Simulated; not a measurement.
# LuBr3: a trial structure relaxed, part 2 of 2

Aim: relax a trial structure of LuBr3 and see where it ends.

DFT PBE, scalar-relativistic, plane waves, PAW. The steps go on from the part before.

## 4. Full relaxation

The end of the coarse run is made exact in the group found at a tolerance of 0.06 Å and reduced to its primitive cell.

File input.yaml:

```yaml
crystal:
  lattice:
    - [0.0, 3.6577318481, 3.6577318481]
    - [3.6577318481, 0.0, 3.6577318481]
    - [3.6577318481, 3.6577318481, 0.0]
  atoms:
    - { symbol: Lu, position: [0.0, 0.0, 0.0] }
    - { symbol: Br, position: [0.5, 0.5, 0.5] }
    - { symbol: Br, position: [0.25, 0.25, 0.25] }
    - { symbol: Br, position: [0.75, 0.75, 0.75] }
basis:
  ecutwfc: 420
kpoints:
  mp_grid: { grid: [6, 6, 6] }
hamiltonian:
  xc: pbe
scf:
  occupations: { method: gaussian, width: 0.02 }
output:
  forces: true
  stress: true
  eigenvalues: true
  write_density: true
  write_potential: true
  elf: true
  volumetric_format: npy
relax:
  adjacent_minimum: "off"
  f_tol: 0.01
  max_steps: 80
  cell: { stress_tol: 0.05 }
```

Started as:

```bash
$ dft run input.yaml --threads 1 --pin off --max-ram 2560MiB --backend cpu --events-out ev --progress --plain --runs-dir out
```

What it wrote:

```text
Warning: RAYON_NUM_THREADS=1 ignored (pool sized by the plan → 1); use --threads N
Engine: dft, x86_64-unknown-linux-gnu
Pseudopotentials: kind: paw
Pseudopotential: Lu, paw, valence charge 25, recommended cutoff 420 eV (normal), Lu.paw
Pseudopotential: Br, paw, valence charge 7, recommended cutoff 420 eV (normal), Br.paw
Functional definition: PBE
  parameter kappa = 0.804
  parameter beta = 0.06672455060314922
  exchange = pbe_x(kappa = kappa, mu = beta*pi^2/3)
  correlation = pbe_c(beta = beta)
Crystal: 4 atoms, lattice volume = 97.874 Å³
Basis set: ecut = 420 eV, 1917 PW (Γ), exchange–correlation on 72×72×72 points (8 copies of the dense FFT grid, shifted against one another)
Bands: 28, of which v1, the nominal top of the filled ones, is band 23 counted from 1 (22 counted from 0)
Symmetry: 48 space group operations
Space group: Fm-3m (ITA 225), of the structure as read, at distance tolerance 4.6e-5 Å
k-points: 16 of 216
Non-local potential: Lu, projectors of the file, l = 0: 3, l = 1: 2, l = 2: 2, l = 3: 3
Non-local potential: Br, projectors of the file, l = 0: 2, l = 1: 2, l = 2: 2
PAW form: soft (Blöchl's): semilocal exchange-correlation on the pseudo side does not see the compensation charge
PAW one-centre angular grid: Lu, 590 points (default); XC on 64 Gauss nodes
PAW one-centre angular grid: Br, 110 points (default); XC on 64 Gauss nodes
Initial density: superposition of atomic densities (neutral atoms: chi_scale 0, normalization atom), corrected by the library's trained network
Initial wavefunctions: pseudopotential atomic-orbital guess
Functional: x = pbe(κ = 0.804, μ = 0.2195149727645171), c = pbe(β = 0.06672455060314922)
SCF iter   1: F=—  HF=-23086.195896 eV  |F-HF|=—  |Δ(HF+E_count)|=         —  Δρ=2.90e-3  dr2=1.92e-2  ethr=1.77e-3  ⟨swp⟩=7.2  Hψ=2231  notcnv=0
preconditioner: auto → none  [insulator: Δε(μ)=1.691 eV  Ē_g=8.981 eV  σ=0.020 eV  W_gap=1.00  n_scr=14 (ndim 8)  ℏωp=23.1 eV  f_vac=0.000  D(μ)=0.00/eV (n_scr^D=0)  ε∞_Penn≈7.6]
SCF iter   2: F=—  HF=-23086.190006 eV  |F-HF|=—  |Δ(HF+E_count)|=   5.89e-3  Δρ=1.15e-3  dr2=1.68e-3  ethr=4.17e-5  ⟨swp⟩=3.2  Hψ=1069  notcnv=0  defer=16
SCF iter   3: F=—  HF=-23086.188670 eV  |F-HF|=—  |Δ(HF+E_count)|=   1.34e-3  Δρ=7.58e-4  dr2=6.34e-4  ethr=3.64e-6  ⟨swp⟩=3.0  Hψ=985  notcnv=0  defer=16
SCF iter   4: F=—  HF=-23086.188601 eV  |F-HF|=—  |Δ(HF+E_count)|=   6.82e-5  Δρ=3.03e-4  dr2=9.59e-5  ethr=1.38e-6  ⟨swp⟩=2.1  Hψ=768  notcnv=0  defer=16
SCF iter   5: F=—  HF=-23086.188635 eV  |F-HF|=—  |Δ(HF+E_count)|=   3.35e-5  Δρ=9.53e-5  dr2=6.02e-6  ethr=2.08e-7  ⟨swp⟩=2.2  Hψ=783  notcnv=0  defer=16
SCF iter   6: F=—  HF=-23086.188639 eV  |F-HF|=—  |Δ(HF+E_count)|=   3.79e-6  Δρ=1.21e-5  dr2=1.52e-7  ethr=1.31e-8  ⟨swp⟩=2.2  Hψ=835  notcnv=0  defer=16
SCF iter   7: F=-23086.188639 eV  HF=-23086.188639 eV  |F-HF|=1.15e-8  |Δ(HF+E_count)|=   5.40e-8  Δρ=1.94e-6  dr2=3.15e-9  ethr=2.17e-10  ⟨swp⟩=16.7  Hψ=4760  notcnv=0
SCF 1 converged in 7 iterations: F = -23086.188639 eV  dr2 = 3.15e-9
  Residual-converged pass: ⟨swp⟩=1.1  Hψ=513  notcnv=0  max |occ|·‖R‖ = 6.9e-9 eV (tolerance 1.0e-8 eV)  dr2=3.15e-9  dr2_onsite=1.37e-8  max |Δocc| = 0.0e0
relax step   1: F+E_penalty+E_count = -23086.18863877 eV  Δ(F+E_penalty+E_count) = +0.000e0 eV  max|allowed force component| = 2.776e-17 eV/Å  Δτ_max = 0.0000 Å  P = +0.269 GPa  Ω = 97.874 Å³  (7 SCF iters, dr2 threshold 1.00e-7 eV, accepted)
Crystal: 4 atoms, lattice volume = 98.518 Å³
Initial density: handed on by an earlier stage of this run
Initial wavefunctions: those handed on with the density
iter 1 solved again at ethr=2.29e-6 eV; its pass at ethr=3.10e-3 eV (dr2=1.05e-3 eV) is discarded
SCF iter   1: F=—  HF=-23086.189215 eV  |F-HF|=—  |Δ(HF+E_count)|=         —  Δρ=5.66e-4  dr2=1.02e-3  ethr=2.29e-6  ⟨swp⟩=2.2  Hψ=2478  notcnv=0
preconditioner: auto → none  [insulator: Δε(μ)=1.803 eV  Ē_g=8.974 eV  σ=0.020 eV  W_gap=1.00  n_scr=14 (ndim 8)  ℏωp=23.1 eV  f_vac=0.000  D(μ)=0.00/eV (n_scr^D=0)  ε∞_Penn≈7.6]
SCF iter   2: F=—  HF=-23086.188926 eV  |F-HF|=—  |Δ(HF+E_count)|=   2.89e-4  Δρ=2.00e-4  dr2=6.97e-5  ethr=2.21e-6  ⟨swp⟩=2.9  Hψ=794  notcnv=0
SCF iter   3: F=—  HF=-23086.188904 eV  |F-HF|=—  |Δ(HF+E_count)|=   2.23e-5  Δρ=7.59e-5  dr2=7.57e-6  ethr=1.52e-7  ⟨swp⟩=2.2  Hψ=870  notcnv=0
SCF iter   4: F=—  HF=-23086.188894 eV  |F-HF|=—  |Δ(HF+E_count)|=   1.00e-5  Δρ=4.48e-5  dr2=1.07e-6  ethr=1.65e-8  ⟨swp⟩=3.0  Hψ=927  notcnv=0
iter 5 did not close the SCF: its close was put off for the readings that it lacked (scf_convergence_deferred on its scf_iter line)
SCF iter   5: F=-23086.188894 eV  HF=-23086.188894 eV  |F-HF|=1.02e-8  |Δ(HF+E_count)|=   5.49e-7  Δρ=6.12e-6  dr2=2.60e-8  ethr=2.32e-9  ⟨swp⟩=2.0  Hψ=786  notcnv=0
SCF iter   6: F=-23086.188894 eV  HF=-23086.188894 eV  |F-HF|=3.64e-12  |Δ(HF+E_count)|=   2.73e-8  Δρ=9.07e-7  dr2=9.62e-10  ethr=5.64e-11  ⟨swp⟩=10.5  Hψ=4352  notcnv=0
SCF 2 converged in 6 iterations: F = -23086.188894 eV  dr2 = 9.62e-10
relax step   2: F+E_penalty+E_count = -23086.18889444 eV  Δ(F+E_penalty+E_count) = -2.557e-4 eV  max|allowed force component| = 2.082e-16 eV/Å  Δτ_max = 0.0000 Å  P = -0.085 GPa  Ω = 98.518 Å³  energy of the carried Pulay correction = -1.101e-4 eV  (6 SCF iters, dr2 threshold 1.80e-7 eV, accepted)
Crystal: 4 atoms, lattice volume = 98.363 Å³
iter 1 solved again at ethr=1.34e-7 eV; its pass at ethr=3.10e-3 eV (dr2=6.18e-5 eV) is discarded
SCF iter   1: F=—  HF=-23086.188984 eV  |F-HF|=—  |Δ(HF+E_count)|=         —  Δρ=1.37e-4  dr2=5.93e-5  ethr=1.34e-7  ⟨swp⟩=2.3  Hψ=2478  notcnv=0
preconditioner: auto → none  [insulator: Δε(μ)=1.786 eV  Ē_g=8.974 eV  σ=0.020 eV  W_gap=1.00  n_scr=14 (ndim 8)  ℏωp=23.1 eV  f_vac=0.000  D(μ)=0.00/eV (n_scr^D=0)  ε∞_Penn≈7.6]
SCF iter   2: F=—  HF=-23086.188966 eV  |F-HF|=—  |Δ(HF+E_count)|=   1.76e-5  Δρ=4.85e-5  dr2=4.10e-6  ethr=1.29e-7  ⟨swp⟩=2.9  Hψ=793  notcnv=0
SCF iter   3: F=—  HF=-23086.188963 eV  |F-HF|=—  |Δ(HF+E_count)|=   3.23e-6  Δρ=1.82e-5  dr2=4.41e-7  ethr=8.92e-9  ⟨swp⟩=2.2  Hψ=870  notcnv=0
SCF iter   4: F=—  HF=-23086.188962 eV  |F-HF|=—  |Δ(HF+E_count)|=   5.52e-7  Δρ=1.07e-5  dr2=5.98e-8  ethr=9.58e-10  ⟨swp⟩=3.0  Hψ=900  notcnv=0
iter 5 did not close the SCF: its close was put off for the readings that it lacked (scf_convergence_deferred on its scf_iter line)
SCF iter   5: F=-23086.188962 eV  HF=-23086.188962 eV  |F-HF|=5.68e-10  |Δ(HF+E_count)|=   2.99e-8  Δρ=1.55e-6  dr2=1.71e-9  ethr=1.30e-10  ⟨swp⟩=2.0  Hψ=788  notcnv=0
SCF iter   6: F=-23086.188962 eV  HF=-23086.188962 eV  |F-HF|=7.28e-12  |Δ(HF+E_count)|=   1.55e-9  Δρ=2.05e-7  dr2=4.73e-11  ethr=3.72e-12  ⟨swp⟩=7.4  Hψ=3563  notcnv=0
SCF 3 converged in 6 iterations: F = -23086.188962 eV  dr2 = 4.73e-11
relax step   3: F+E_penalty+E_count = -23086.18896237 eV  Δ(F+E_penalty+E_count) = -6.793e-5 eV  max|allowed force component| = 1.295e-16 eV/Å  Δτ_max = 0.0000 Å  P = -0.001 GPa  Ω = 98.363 Å³  energy of the carried Pulay correction = -8.364e-5 eV  (6 SCF iters, dr2 threshold 1.79e-8 eV, accepted)
Initial wavefunctions: pseudopotential atomic-orbital guess (no wavefunctions were taken with the density)
iter 1 solved again at ethr=2.49e-8 eV; its pass at ethr=3.10e-3 eV (dr2=1.15e-5 eV) is discarded
SCF iter   1: F=—  HF=-23086.189058 eV  |F-HF|=—  |Δ(HF+E_count)|=         —  Δρ=6.04e-6  dr2=5.60e-9  ethr=2.49e-8  ⟨swp⟩=6.7  Hψ=4517  notcnv=0
preconditioner: auto → none  [insulator: Δε(μ)=1.792 eV  Ē_g=8.975 eV  σ=0.020 eV  W_gap=1.00  n_scr=14 (ndim 8)  ℏωp=23.1 eV  f_vac=0.000  D(μ)=0.00/eV (n_scr^D=0)  ε∞_Penn≈7.6]
SCF iter   2: F=—  HF=-23086.189057 eV  |F-HF|=—  |Δ(HF+E_count)|=   7.86e-7  Δρ=3.19e-6  dr2=2.79e-9  ethr=1.22e-11  ⟨swp⟩=3.9  Hψ=1388  notcnv=0
SCF iter   3: F=—  HF=-23086.189057 eV  |F-HF|=—  |Δ(HF+E_count)|=  1.46e-10  Δρ=1.97e-6  dr2=5.70e-10  ethr=6.07e-12  ⟨swp⟩=3.3  Hψ=850  notcnv=0
SCF iter   4: F=—  HF=-23086.189057 eV  |F-HF|=—  |Δ(HF+E_count)|=   1.37e-9  Δρ=6.17e-7  dr2=5.13e-11  ethr=1.24e-12  ⟨swp⟩=2.0  Hψ=751  notcnv=0
iter 5 did not close the SCF: its close was put off for the readings that it lacked (scf_convergence_deferred on its scf_iter line)
SCF iter   5: F=-23086.189057 eV  HF=-23086.189057 eV  |F-HF|=1.09e-11  |Δ(HF+E_count)|=  1.60e-10  Δρ=1.30e-7  dr2=2.51e-12  ethr=1.00e-12  ⟨swp⟩=1.2  Hψ=451  notcnv=0
SCF iter   6: F=-23086.189057 eV  HF=-23086.189057 eV  |F-HF|=7.28e-12  |Δ(HF+E_count)|=  1.46e-11  Δρ=1.73e-8  dr2=1.45e-13  ethr=1.00e-12  ⟨swp⟩=6.8  Hψ=2926  notcnv=0
SCF 4 converged in 6 iterations: F = -23086.189057 eV  dr2 = 1.45e-13
relax step   4: F+E_penalty+E_count = -23086.18905677 eV  Δ(F+E_penalty+E_count) = -9.440e-5 eV  max|allowed force component| = 1.018e-16 eV/Å  Δτ_max = 0.0000 Å  P = -0.001 GPa  Ω = 98.363 Å³  stress off target by 6.75e-4 GPa  SCF on the basis re-selected at this cell (its energy is not comparable with the rows above)  (6 SCF iters)
basis re-selected at this cell: Δ(F+E_penalty+E_count) = -9.440e-5 eV, ΔP = -0.000 GPa vs the last step (what re-selecting the basis moved, of the pressure what is left beyond the Pulay correction that the steps carried, after the strain that the cell walked since its last selection, with what the two solves' SCF thresholds leave and, on support functions, any second-order correction that the steps lacked; it is no measure of the basis error at this ecutwfc). This SCF's stress stands 6.75e-4 GPa from its target on what of the cell is left free (relax.cell.stress_tol is 5.00e-2 GPa) and its largest allowed force component is 1.02e-16 eV/Å (relax.f_tol is 1.00e-2 eV/Å): within both
SCF converged after 6 iterations
Free energy (F): -23086.189057 eV
Harris-Foulkes:  -23086.189057 eV  (|F-HF|=7.28e-12)
Internal energy: -23086.189057 eV  (E = F + TS)
E sigma→0 (E₀):  -23086.189057 eV
Fermi energy:    9.340323 eV
--- Per-component energies (eV) ---
  E_band       = -111.335689
  E_kinetic    = 812.455438
  E_local      = -8333.625973  (includes V_loc(G=0)·N_el)
  E_nonlocal   = 787.659416
  E_hartree    = 3433.307328
  E_xc         = -1010.146121
  E_vxc        = -567.245281  (∫ρ·V_xc dr)
  E_paw        = -14112.375331  (= ΣΔE_a)
  E_vpaw       = 322.805997  (= ΣTr[D̂ρ^β])
  E_aug_tail   = 0.000028  (compensation charges beyond the density's cutoff)
  E_ewald      = -4663.463842
  E_smearing   = -0.000000  (= −TS)
  E_closure    = 0.000000  (closes the sum)
  Σ components = -23086.189057   (vs F -23086.189057, Δ=0.00e0)
--- Forces (eV/Å), atoms counted from 1 ---
  atom   1  Lu     0.00000000    -0.00000000    -0.00000000
  atom   2  Br     0.00000000    -0.00000000     0.00000000
  atom   3  Br     0.00000000    -0.00000000    -0.00000000
  atom   4  Br    -0.00000000     0.00000000     0.00000000
  max |Σ_I F_I| component: 5.55e-17 eV/Å
--- Stress (GPa, compression-positive) ---
       -0.000675       0.000000       0.000000
        0.000000      -0.000675      -0.000000
        0.000000      -0.000000      -0.000675
  P = ⅓ Tr σ = -0.0007 GPa (-0.007 kbar)
--- Band table (eV; the first three rows and the last of 16) ---
  k-point 0: bands = ["-48.9933", "-19.5459", "-19.5459", "-19.5459", "-7.1495", "-5.7762", "-4.4203", "2.3252", "2.3252", "2.3252", "2.3439", "2.3439", "2.3439", "2.3561", "4.4062", "4.4062", "4.4062", "5.4804", "5.4804", "5.4804", "7.5462", "7.5462", "7.5462", "10.2363", "10.2363", "10.2367", "13.0114", "13.0114"]
  k-point 1: bands = ["-48.9933", "-19.5476", "-19.5461", "-19.5461", "-7.0328", "-5.8405", "-4.5220", "2.3269", "2.3269", "2.3301", "2.3422", "2.3422", "2.3439", "2.3490", "4.2578", "4.3703", "4.3703", "5.4453", "5.4453", "5.9219", "7.0747", "7.5653", "7.5653", "10.6347", "10.6347", "11.1317", "12.7559", "12.9042"]
  k-point 2: bands = ["-48.9933", "-19.5510", "-19.5465", "-19.5465", "-6.7265", "-6.0228", "-4.7424", "2.3298", "2.3298", "2.3351", "2.3401", "2.3401", "2.3408", "2.3440", "4.1706", "4.2771", "4.2771", "5.4180", "5.4180", "5.6766", "7.6354", "7.6354", "7.8949", "11.4524", "11.4524", "11.7027", "12.0870", "12.7235"]
  k-point 15: bands = ["-48.9932", "-19.5517", "-19.5491", "-19.5479", "-6.2727", "-6.1441", "-5.1734", "2.3276", "2.3331", "2.3345", "2.3348", "2.3374", "2.3383", "2.3396", "3.0915", "4.0500", "4.6086", "5.1976", "6.4535", "6.9140", "7.5746", "7.8882", "8.1770", "10.8723", "11.3537", "11.5128", "11.9078", "12.0248"]
--- Relaxed structure (3 steps of the walk, 3 accepted, 1 SCFs on fresh bases) ---
  F+E_penalty+E_count = -23086.18905677 eV   max|allowed force component| = 1.018e-16 eV/Å   (the final SCF, on the basis selected at the relaxed cell)
  cell:  # Å, volume = 98.3628 Å³
    - [9.31497699763725e-35, 3.663816093905053, 3.663816093905053]
    - [3.663816093905053, -1.4808424970602805e-34, 3.663816093905053]
    - [3.663816093905053, 3.663816093905053, -1.313650602230894e-34]
  atoms:
    - { symbol: Lu, position: [8.500516312670936e-35, -1.2408405654921108e-34, -1.029848820741674e-34] }
    - { symbol: Br, position: [0.5, 0.5, 0.5] }
    - { symbol: Br, position: [0.25, 0.25, 0.25] }
    - { symbol: Br, position: [0.7500000000000002, 0.7500000000000002, 0.7500000000000002] }
```

It took 27 s on 1 thread of Intel Xeon at 2.50GHz (Skylake/Cascade Lake), shared host; peak memory 0.42 GiB.

Step by step:

| step | energy from step 1 (eV/cell) | largest force component (eV/Å) | pressure (GPa) | volume (Å³) |
| --- | --- | --- | --- | --- |
| 1 | 0.0000 | 0.0000 | 0.27 | 97.87 |
| 2 | -0.0003 | 0.0000 | -0.08 | 98.52 |
| 3 | -0.0003 | 0.0000 | 0.00 | 98.36 |
| 4 | -0.0004 | 0.0000 | 0.00 | 98.36 |

Step 1 is the start. Step 4 repeats the geometry before it on a plane-wave basis chosen anew for that cell, so its energy need not be comparable with the rows above.

Lengths and angles in the start's conventional setting:

|  | before | after | change |
| --- | --- | --- | --- |
| a (Å) | 7.315 | 7.328 | +0.2 % |
| b (Å) | 7.315 | 7.328 | +0.2 % |
| c (Å) | 7.315 | 7.328 | +0.2 % |
| volume (Å³/atom) | 24.47 | 24.59 | +0.5 % |
| shortest distance (Å) | 3.168 | 3.173 | +0.2 % |
| space group (0.01 Å) | Fm-3m | Fm-3m | same |

The run keeps the 48 symmetry operations of the start, so it could not have lowered the symmetry.

Axes a, b and c in the maps are those of this run's conventional cell (a, b, c = 7.328, 7.328, 7.328 Å).

Density in a lattice plane of the grid's cell (edges 7.33 and 7.33 Å, at 0.000 of the third edge), which holds Lu and Br.

Ten even steps from '0' (0.06 e/Å³) to '9' (47.50 e/Å³):
```
420000000000000000000002
000000000000000000000000
000000000000000000000000
000000000000000000000000
000000000000000000000000
000000000000000000000000
000000000000000000000000
000000000000000000000000
000000000002420000000000
000000000015951000000000
000000000002420000000000
000000000000000000000000
000000000000000000000000
000000000000000000000000
000000000000000000000000
000000000000000000000000
000000000000000000000000
000000000000000000000000
420000000000000000000002
951000000000000000000015
```
Columns run along the first of these edges and rows up along the second, over one cell in 24 and 20 even steps from the bottom left corner. Atoms in the plane (fractional): Lu at (0.00, 0.00), Lu at (0.50, 0.50), Br at (0.00, 0.50), Br at (0.50, 1.00).

ELF in the same plane.

Values, 12 rows by 12 columns:
```
0.84 0.60 0.04 0.07 0.54 0.88 0.70 0.87 0.54 0.07 0.04 0.60
0.07 0.04 0.07 0.05 0.07 0.54 0.78 0.54 0.07 0.05 0.07 0.04
0.12 0.07 0.05 0.05 0.05 0.07 0.12 0.07 0.05 0.05 0.05 0.07
0.78 0.54 0.07 0.05 0.07 0.04 0.07 0.04 0.07 0.05 0.07 0.54
0.70 0.88 0.54 0.07 0.04 0.60 0.84 0.60 0.04 0.07 0.54 0.87
0.03 0.70 0.78 0.12 0.07 0.84 0.79 0.84 0.07 0.12 0.78 0.70
0.70 0.87 0.54 0.07 0.04 0.60 0.84 0.60 0.04 0.07 0.54 0.88
0.78 0.54 0.07 0.05 0.07 0.04 0.07 0.04 0.07 0.05 0.07 0.54
0.12 0.07 0.05 0.05 0.05 0.07 0.12 0.07 0.05 0.05 0.05 0.07
0.07 0.04 0.07 0.05 0.07 0.54 0.78 0.54 0.07 0.05 0.07 0.04
0.84 0.60 0.04 0.07 0.54 0.87 0.70 0.88 0.54 0.07 0.04 0.60
0.79 0.84 0.07 0.12 0.78 0.70 0.03 0.70 0.78 0.12 0.07 0.84
```
Columns run along the first of these edges and rows up along the second, over one cell in 12 and 12 even steps from the bottom left corner. Atoms in the plane (fractional): Lu at (0.00, 0.00), Lu at (0.50, 0.50), Br at (0.00, 0.50), Br at (0.50, 1.00).

Both are smooth fields of the valence electrons: close to the nuclei they are not physical.

Outside the cores ELF peaks at 0.91 in the shell around Br, 0.8 Å from Br.

## 5. Changing settings: mp_grid.shift [0.5, 0.5, 0.5]

File input.yaml:

```yaml
crystal:
  lattice:
    - [0.0, 3.6638160939, 3.6638160939]
    - [3.6638160939, 0.0, 3.6638160939]
    - [3.6638160939, 3.6638160939, 0.0]
  atoms:
    - { symbol: Lu, position: [0.0, 0.0, 0.0] }
    - { symbol: Br, position: [0.5, 0.5, 0.5] }
    - { symbol: Br, position: [0.25, 0.25, 0.25] }
    - { symbol: Br, position: [0.75, 0.75, 0.75] }
basis:
  ecutwfc: 420
kpoints:
  mp_grid: { grid: [6, 6, 6], shift: [0.5, 0.5, 0.5] }
hamiltonian:
  xc: pbe
scf:
  occupations: { method: gaussian, width: 0.02 }
output:
  forces: true
  eigenvalues: true
  stress: true
```

Started as:

```bash
$ dft run input.yaml --threads 1 --pin off --max-ram 2560MiB --backend cpu --events-out ev --progress --plain --runs-dir out
```

What it wrote (excerpt; [...] marks lines left out):

```text
Warning: crystal.symmetry: narrowed to the stabiliser of the k-point mesh — unitary ops 48 → 12; excluded 36 operations that carry a point of the 6×6×6 mesh (shift [0.5, 0.5, 0.5]) off the mesh (the run samples exactly the mesh kpoints.mp_grid names, as under crystal.symmetry.detect: [...]
Warning: RAYON_NUM_THREADS=1 ignored (pool sized by the plan → 1); use --threads N
[...]
Pseudopotentials: kind: paw
Pseudopotential: Lu, paw, valence charge 25, recommended cutoff 420 eV (normal), Lu.paw
Pseudopotential: Br, paw, valence charge 7, recommended cutoff 420 eV (normal), Br.paw
Functional definition: PBE
[...]
Crystal: 4 atoms, lattice volume = 98.363 Å³
Basis set: ecut = 420 eV, 1917 PW (Γ), exchange–correlation on 72×72×72 points (8 copies of the dense FFT grid, shifted against one another)
Bands: 28, of which v1, the nominal top of the filled ones, is band 23 counted from 1 (22 counted from 0)
Symmetry: 12 space group operations
k-points: 28 of 216
[...]
SCF iter   1: F=—  HF=-23086.196425 eV  |F-HF|=—  |Δ(HF+E_count)|=         —  Δρ=2.89e-3  dr2=1.92e-2  ethr=1.77e-3  ⟨swp⟩=7.5  Hψ=3966  notcnv=0
[...]
SCF iter   7: F=-23086.189232 eV  HF=-23086.189232 eV  |F-HF|=2.23e-9  |Δ(HF+E_count)|=   1.03e-7  Δρ=1.72e-6  dr2=3.02e-9  ethr=2.17e-10  ⟨swp⟩=11.2  Hψ=5341  notcnv=0
[...]
SCF converged after 7 iterations
Free energy (F): -23086.189232 eV
[...]
E sigma→0 (E₀):  -23086.189232 eV
Fermi energy:    9.360322 eV
[...]
--- Forces (eV/Å), atoms counted from 1 ---
  atom   1  Lu     0.00000000     0.00000000    -0.00000000
  atom   2  Br     0.00000000    -0.00000000     0.00000000
  atom   3  Br     0.00020146     0.00020146     0.00020146
  atom   4  Br    -0.00020146    -0.00020146    -0.00020146
[...]
--- Stress (GPa, compression-positive) ---
       -0.000367      -0.000444      -0.000444
       -0.000444      -0.000367      -0.000444
       -0.000444      -0.000444      -0.000367
  P = ⅓ Tr σ = -0.0004 GPa (-0.004 kbar)
--- Band table (eV; the first three rows and the last of 28) ---
  k-point 0: bands = ["-48.9930", "-19.5460", "-19.5456", "-19.5456", "-7.1197", "-5.7927", "-4.4472", "2.3260", "2.3260", "2.3269", "2.3437", "2.3437", "2.3442", "2.3545", "4.3376", "4.3974", "4.3974", "5.4693", "5.4693", "5.6714", "7.3164", "7.5498", "7.5498", "10.3433", "10.3433", [...]
[...]
```

It took 9.2 s on 1 thread of Intel Xeon at 2.50GHz (Skylake/Cascade Lake), shared host; peak memory 0.41 GiB.

| run | ending | energy change | pressure (GPa) | gap (eV) | force (eV/Å) | cycles | time |
| --- | --- | --- | --- | --- | --- | --- | --- |
| step 4 | converged | 0 | 0.0 | 1.79 | 0.00 | - | 27 s |
| variant | converged | 0.0 meV/atom | 0.0 | 1.97 | 0.00 | 7 | 9.2 s |

Changing the k-point mesh moves the energy by 0.0 meV/atom, and the gap on the mesh goes from 1.79 to 1.97 eV. The energy is not variational in the mesh, so the sign tells nothing. A gap read on a mesh depends on which points the mesh holds, and a coarse mesh shifts the density too.

## 6. Results

This closing draws on all 2 parts. Changes of volume or cell count from the first structure of part 1.

```
                              quantity                                                                      value
symmetry at the end (tolerance 0.02 Å)                                                space group Fm-3m (No. 225)
                     conventional cell  a = 7.328 Å, b = 7.328 Å, c = 7.328 Å, α = 90.00°, β = 90.00°, γ = 90.00°
                                volume                                                              24.59 Å³/atom
              energy over the elements                                                              -1.05 eV/atom
                       gap on the mesh                                                                    1.79 eV
```

**Reading.** The space group Fm-3m (No. 225) is kept, and the volume per atom shrinks by 37.5 % from the first guess. A negative formation energy is needed for stability but isn't enough; other structures and compounds were not set against it here. No finished test with a distortion of lower symmetry is shown, so the end may be a saddle point. Spin-orbit coupling is left out, which matters for the bands of Lu.
